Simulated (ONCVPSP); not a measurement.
# Aluminium: generating and testing an ONCV potential

Aim: build the potential from the settings below, then test how well it stands in for the atom: other configurations, scattering, ghost states and the plane-wave cutoff that it needs.

Method: ONCVPSP 4.0.1, PBE, scalar-relativistic.

### 1 The design

Typed settings, in words:

```json
{
  "element": "aluminium (Al, Z = 13)",
  "type": "optimised norm-conserving Vanderbilt (ONCV)",
  "frozen core": "[Ne]",
  "valence charge": "3",
  "reference configuration": "3s2 3p1",
  "partial waves": "3s: rc 1.50 bohr, ncon 3, nbas 7, qcut 4.9 1/bohr, 2 projectors, debl 1.2 Ha; 3p: rc 2.50 bohr, ncon 4, nbas 7, qcut 3.7 1/bohr, 2 projectors, debl 2.3 Ha; d scattering state at 0.1 Ha: rc 2.60 bohr, ncon 3, nbas 6, qcut 3.2 1/bohr, 1 projector",
  "local potential": "polynomial inside 1.30 bohr (lpopt 5, dvloc0 0 Ha)",
  "core correction": "polynomial model core, fcfact 0.4"
}
```

The outer shells as boxes (Hund's rule for the drawing; the calculation is spin-unpolarised):

```
[Ne] core
3s [↑↓]
3p [↑ ][  ][  ]
```

An earlier all-electron run gives the scale for the radii.

All-electron outer shells of the reference configuration (PBE, scalar-relativistic, ld1.x):

```csv
shell,level (eV),outermost node (bohr),outermost maximum (bohr)
2s,-108.17,0.16,0.50
2p,-69.64,–,0.43
3s,-7.75,0.80,2.09
3p,-2.71,0.82,2.64
```

### 2 The generation run

Al.dat

```
# ATOM AND REFERENCE CONFIGURATION
# atsym  z   nc   nv     iexc    psfile
  Al 13.00    3    2        4      upf
#
#   n    l    f
    1    0    2.00
    2    0    2.00
    2    1    6.00
    3    0    2.00
    3    1    1.00
#
# PSEUDOPOTENTIAL AND OPTIMIZATION
# lmax
    2
#
#   l,   rc,      ep,       ncon, nbas, qcut
    0    1.50    0.00    3    7    4.90
    1    2.50    0.00    4    7    3.70
    2    2.60    0.10    3    6    3.20
#
# LOCAL POTENTIAL
# lloc, lpopt,  rc(5),   dvloc0
    4    5    1.30    0.00
#
# VANDERBILT-KLEINMAN-BYLANDER PROJECTORs
# l, nproj, debl
    0    2    1.20
    1    2    2.30
    2    1    2.10
#
# MODEL CORE CHARGE
# icmod, fcfact, rcfact
    1    0.40    0.00
#
# LOG DERIVATIVE ANALYSIS
# epsh1, epsh2, depsh
   -2.00    5.00    0.02
#
# OUTPUT GRID
# rlmax, drl
    6.00    0.01
#
# TEST CONFIGURATIONS
# ncnf
    4
# nvcnf
#   n    l    f
    2
    3    0    2.00
    3    1    0.00
#
    2
    3    0    1.00
    3    1    0.00
#
    2
    3    0    2.00
    3    1    0.50
#
    2
    3    0    1.00
    3    1    2.00
#
```

Command:

```console
$ oncvpsp.x < Al.dat > Al.out
```

The output, Al.out (without the consistency checks and plot data):

```text
ONCVPSP  (Optimized Norm-Conservinng Vanderbilt PSeudopotential)
scalar-relativistic version 4.0.1

#   n    l    f        energy (Ha)
    1    0    2.00    -5.5533531E+01
    2    0    2.00    -3.9749958E+00
    2    1    6.00    -2.5593353E+00
    3    0    2.00    -2.8491419E-01
    3    1    1.00    -9.9667823E-02

Reference configufation results
  iterations    25
  all-electron total energy (Ha)   -2.42684666D+02

Begin loop to  construct optimized pseudo wave functions
and semi-local pseudopoentials for all angular momenta

   Wellstate for l =  0  n =  4
     eigenvalue =   0.9151
     asymptotic potential =   1.4151
     half-point radius =  3.5336

Calculating optimized projector #   1

 for l=   0

    Fraction of norm inside rc  0.123868
    Optimizing pswf for qcut=   4.89 a_B^-1,  ecut=  11.96 Ha
    Residual kinetic energy error=  1.33D-04 Ha

    Energy error per electron        Cutoff
         Ha          eV             Ha
         0.01000     0.27211        3.33
         0.00100     0.02721        5.43
         0.00010     0.00272       16.50
         0.00001     0.00027       90.39

Calculating optimized projector #   2

 for l=   0

    Fraction of norm inside rc  0.139163
    Optimizing pswf for qcut=   4.89 a_B^-1,  ecut=  11.96 Ha
    Residual kinetic energy error=  2.19D-03 Ha

    Energy error per electron        Cutoff
         Ha          eV             Ha
         0.01000     0.27211        7.47
         0.00100     0.02721       15.89
         0.00010     0.00272       91.63
         0.00001     0.00027      108.01

   Wellstate for l =  1  n =  5
     eigenvalue =   2.2003
     asymptotic potential =   2.7003
     half-point radius =  4.0673

Calculating optimized projector #   1

 for l=   1

    Fraction of norm inside rc  0.297343
    Optimizing pswf for qcut=   3.69 a_B^-1,  ecut=   6.82 Ha
    Residual kinetic energy error=  1.00D-05 Ha

    Energy error per electron        Cutoff
         Ha          eV             Ha
         0.01000     0.27211        1.25
         0.00100     0.02721        2.03
         0.00010     0.00272        4.07
         0.00001     0.00027        7.14

Calculating optimized projector #   2

 for l=   1

    Fraction of norm inside rc  0.228495
    Optimizing pswf for qcut=   3.69 a_B^-1,  ecut=   6.82 Ha
    Residual kinetic energy error=  1.93D-03 Ha

    Energy error per electron        Cutoff
         Ha          eV             Ha
         0.01000     0.27211        4.51
         0.00100     0.02721        7.18
         0.00010     0.00272       17.89
         0.00001     0.00027       29.58

   Wellstate for l =  2  n =  3
     eigenvalue =   0.1000
     asymptotic potential =   0.6000
     half-point radius = 10.0844

Calculating optimized projector #   1

 for l=   2

    Fraction of norm inside rc  0.096287
    Optimizing pswf for qcut=   3.21 a_B^-1,  ecut=   5.14 Ha
    Residual kinetic energy error=  1.82D-04 Ha

    Energy error per electron        Cutoff
         Ha          eV             Ha
         0.01000     0.27211        1.76
         0.00100     0.02721        3.69
         0.00010     0.00272        5.93
         0.00001     0.00027       18.97

Construct Vanderbilt / Kleinmman-Bylander projectors

B matrix Hermiticity error, ll=   0
   1   2    3.8134E-05

  Orthonormal projector coefficients -7.8169E+00  2.3369E+00

B matrix Hermiticity error, ll=   1
   1   2   -4.6162E-05

  Orthonormal projector coefficients  2.3315E+00  2.7593E-01

Model core correction analysis
  based on d2Exc/dn_idn_j

d2excae - all-electron derivatives

   -2.487005D-02   -1.239672D-02
   -1.389280D-02   -7.213437D-03

d2excps - pseudofunction derivatives with no core correction

   -2.811545D-02   -1.355027D-02
   -1.505685D-02   -7.489752D-03

rms 2nd derivative error    1.823090E-03

Polynomial model core charge

d2excps - pseudofunction derivatives with core correction

   -2.592666D-02   -1.289778D-02
   -1.439452D-02   -7.410032D-03

rms 2nd derivative error    6.437900E-04

Pseudoatom total energy   -1.960683

Diagnostic tests using Vanderbilt-Kleinman-Bylander pseudopotentials
  1 or more projectors used as specified by nproj input data

   l    rcore       rmatch      e in        delta e   norm test  slope test

   0   1.5074974   1.5532683  -0.2849142  -0.0000410   0.9998921   1.0002119
run_diag: lschvkbbe ERROR   2   1   0  60  9.15085815E-01  7.73577234E-01
   0   1.5074974   1.5532683   0.9150858  -0.1415086   0.0531191   0.0773752

   1   2.5065994   2.5827052  -0.0996678  -0.0000000   1.0000064   0.9999770
   1   2.5065994   2.5827052   2.2003322   0.0000251   1.0000730   1.0000730

   2   2.6137906   2.6931509   0.1000000  -0.0000620   1.0000161   1.0000161

 Testing for bound ghosts
   n   l    E NL Schr. Eq   E Basis Diag.   E Cutoff

       0                       -3.791914    114.06  WARNING - GHOST(-)
   1   0       -0.284955       -0.241163    114.06

   2   1       -0.099668       -0.092225     35.12

 Testing for highly-localized positive-energy ghosts
       l    <radius>/rc     E Basis Diag.   E Cutoff

Test configuration 0

   n   l     f        eae           eps        diff
   1   0  2.0000  -55.53353116
   2   0  2.0000   -3.97499583
   2   1  6.0000   -2.55933530
   3   0  2.0000   -0.28491419   -0.28495515   -4.10D-05
   3   1  1.0000   -0.09966782   -0.09966783   -7.63D-09

    Total energies and differences
      AE_ref= -2.42684666D+02  AE_tst= -2.42684666D+02  dif=  0.00D+00
      PS_ref= -1.96068309D+00  PS_tst= -1.96068309D+00  dif=  3.55D-15
      PSP excitation error= -3.55D-15

Test configuration 1

   n   l     f        eae           eps        diff
   1   0  2.0000  -55.84548693
   2   0  2.0000   -4.28139008
   2   1  6.0000   -2.86614977
   3   0  2.0000   -0.54427607   -0.54418378    9.23D-05

    Total energies and differences
      AE_ref= -2.42684666D+02  AE_tst= -2.42472946D+02  dif=  2.12D-01
      PS_ref= -1.96068309D+00  PS_tst= -1.74897014D+00  dif=  2.12D-01
      PSP excitation error=  7.86D-06

Test configuration 2

   n   l     f        eae           eps        diff
   1   0  2.0000  -56.31071886
   2   0  2.0000   -4.73212529
   2   1  6.0000   -3.31704612
   3   0  1.0000   -0.87271849   -0.87163850    1.08D-03

    Total energies and differences
      AE_ref= -2.42684666D+02  AE_tst= -2.41766424D+02  dif=  9.18D-01
      PS_ref= -1.96068309D+00  PS_tst= -1.04289053D+00  dif=  9.18D-01
      PSP excitation error=  4.49D-04

Test configuration 3

   n   l     f        eae           eps        diff
   1   0  2.0000  -55.67649395
   2   0  2.0000   -4.11605573
   2   1  6.0000   -2.70055887
   3   0  2.0000   -0.40769662   -0.40769962   -3.00D-06
   3   1  0.5000   -0.20951108   -0.20950114    9.94D-06

    Total energies and differences
      AE_ref= -2.42684666D+02  AE_tst= -2.42608023D+02  dif=  7.66D-02
      PS_ref= -1.96068309D+00  PS_tst= -1.88403787D+00  dif=  7.66D-02
      PSP excitation error= -1.46D-06

Test configuration 4

   n   l     f        eae           eps        diff
   1   0  2.0000  -55.60231378
   2   0  2.0000   -4.04183156
   2   1  6.0000   -2.62575839
   3   0  1.0000   -0.31508232   -0.31508226    5.82D-08
   3   1  2.0000   -0.12285761   -0.12281659    4.10D-05

    Total energies and differences
      AE_ref= -2.42684666D+02  AE_tst= -2.42495805D+02  dif=  1.89D-01
      PS_ref= -1.96068309D+00  PS_tst= -1.77177162D+00  dif=  1.89D-01
      PSP excitation error= -4.99D-05
```

Run time: 4.6 s. Hardware: 1 thread, shared host.

All-electron and pseudo partial waves u(r) = r·R(r), from the program's wave files:

```csv
r (bohr),3s AE,3s PS
0.130,0.0652,0.0192
0.260,-0.1849,0.0412
0.390,-0.2924,0.0691
0.520,-0.2634,0.1054
0.650,-0.1578,0.1504
0.780,-0.0213,0.2039
0.910,0.1189,0.2653
1.040,0.2487,0.3323
1.170,0.3612,0.4002
1.300,0.4543,0.4659
1.430,0.5284,0.5292
1.560,0.5852,0.5852
1.690,0.6267,0.6268
1.820,0.6544,0.6544
1.950,0.6699,0.6700
2.080,0.6750,0.6750
2.210,0.6714,0.6714
2.340,0.6606,0.6606
2.470,0.6442,0.6442
2.600,0.6234,0.6234
2.730,0.5993,0.5993
2.860,0.5729,0.5729
2.990,0.5450,0.5449
3.120,0.5161,0.5161
3.250,0.4870,0.4870
3.380,0.4580,0.4579
```

Densities times 4π (e/bohr³); a dash where the program caps the true core:

| r (bohr) | pseudo valence | true core | model core |
| --- | --- | --- | --- |
| 0.130 | 0.04469 | – | 5.157 |
| 0.390 | 0.0703 | – | 4.916 |
| 0.650 | 0.1269 | – | 3.97 |
| 0.910 | 0.2048 | – | 2.45 |
| 1.170 | 0.2832 | 1.27 | 1.049 |
| 1.430 | 0.3338 | 0.2978 | 0.2968 |
| 1.690 | 0.3403 | 0.07185 | 0.07185 |
| 1.950 | 0.3006 | 0.01785 | 0.01785 |
| 2.210 | 0.2434 | 0.004538 | 0.004538 |
| 2.470 | 0.1865 | 0.001175 | 0.001175 |
| 2.730 | 0.1381 | 0.0003084 | 0.0003084 |
| 2.990 | 0.09991 | 8.201e-05 | 8.201e-05 |
| 3.250 | 0.07129 | 2.202e-05 | 2.202e-05 |

### 3 The configuration tests of the same run

The tests as a table, with energies relative to 3s2 3p1.

```tsv
valence configuration	charge	ΔE all-electron (eV)	error AE − PS (meV)
3s2 3p0	+1	5.761	+0.2
3s1 3p0	+2	24.987	+12
3s2 3p0.5	+0.5	2.086	0.0
3s1 3p2	0	5.139	-1.4
```

### 4 Does it scatter like the atom?

Taken from the files of the generation run. The phase is arctan(r·R′/R) of the radial function R, unwrapped, with energies in Ha. A pole is an energy at which the radial function vanishes at the test radius. The pseudo phase is shifted by a multiple of π to meet the all-electron one at the reference energy. Levels narrower than the energy grid can be missing from the poles. The last column is the largest difference on the grid between −0.5 and +0.5 Ha.

| channel | radius (bohr) | reference (Ha) | poles AE | poles PS | window around the reference with phases within 0.05 rad (Ha) | largest difference near zero (rad) |
| --- | --- | --- | --- | --- | --- | --- |
| s | 1.53 | -0.28 | 4.24 | 4.26 | the whole range | 0.000 |
| p | 2.54 | -0.10 | 0.84, 4.40 | 0.83, 4.19 | below 4.7 | 0.001 |
| d | 2.65 | 0.10 | 1.11, 3.79 | 1.18, 3.33 | below 1.4 | 0.004 |

Phases (rad) along the scan:

```csv
E (Ha),d AE,d PS,p AE,p PS
-1.98,1.341,1.341,1.300,1.298
-1.62,1.313,1.313,1.254,1.253
-1.26,1.271,1.272,1.181,1.179
-0.90,1.205,1.206,1.039,1.037
-0.54,1.081,1.082,0.659,0.657
-0.18,0.762,0.763,-0.479,-0.479
0.18,-0.326,-0.326,-1.221,-1.222
0.54,-1.206,-1.199,-1.462,-1.462
0.90,-1.477,-1.461,-1.590,-1.591
1.26,-1.631,-1.596,-1.700,-1.701
1.62,-1.813,-1.718,-1.856,-1.858
1.98,-2.421,-1.937,-2.286,-2.288
2.34,-4.131,-3.213,-3.763,-3.764
2.70,-4.484,-4.422,-4.356,-4.359
3.06,-4.598,-4.629,-4.521,-4.526
3.42,-4.663,-4.737,-4.600,-4.608
3.78,-4.711,-4.844,-4.651,-4.662
4.14,-4.756,-5.030,-4.689,-4.707
4.50,-4.809,-5.716,-4.721,-4.753
4.86,-4.894,-7.172,-4.754,-4.818
```

### 5 Plane-wave cutoff and ghosts

Read off the output, the cutoffs (Ha) at which the residual kinetic energy of the hardest occupied pseudo-wave falls to 1 and 0.1 mHa per electron: 5.4 Ha and 16 Ha.

The program's own ghost test: GHOST(-) flagged for s at -103.2 eV; no localised positive-energy state flagged.

Cutoff (Ha) at which the first wave of each channel reaches a given error (Ha per electron):

| error | s | p | d |
| --- | --- | --- | --- |
| 1.0e-02 | 3.3 | 1.3 | 1.8 |
| 3.2e-03 | 4.5 | 1.6 | 2.7 |
| 1.0e-03 | 5.4 | 2.0 | 3.7 |
| 3.2e-04 | 7.0 | 2.6 | 4.7 |
| 1.0e-04 | 16.5 | 4.1 | 5.9 |
| 3.2e-05 | 59.7 | 5.6 | 15.2 |
| 1.0e-05 | 90.4 | 7.1 | 19.0 |

### 6 Outcome

| quantity | value |
| --- | --- |
| cutoffs for 1 and 0.1 mHa per electron, occupied waves | 5.4 Ha and 16 Ha |
| bound ghosts | s at -103.18 eV |
| GHOST(+) flags | none at low energy |
| largest test error (AE − PS) | +12 meV, for 3s1 3p0 |
| largest phase difference near zero energy, channels read | 0.004 rad |
| rms error of d²Exc/dn², without and with the model core | 1.82 and 0.64 mHa |

What this shows: It has a bound ghost (s), a state that the atom doesn't have, and that rules the file out. Close by lies the frozen 2s level (-108.2 eV). By total energies transferability is good: the largest error is 12 meV on 25.0 eV, for 3s1 3p0. Atomic tests can pass in spite of a ghost, since they solve only for the levels asked. The potential is soft on the atom at that tolerance: the looser tolerance needs 5.4 Ha. The tighter tolerance needs 16 Ha, and converged work needs a cutoff nearer that. At the looser tolerance the 3s wave is the slowest; 3p needs 2 Ha. Near zero energy the phases of the channels with partial waves agree within 0.004 rad.
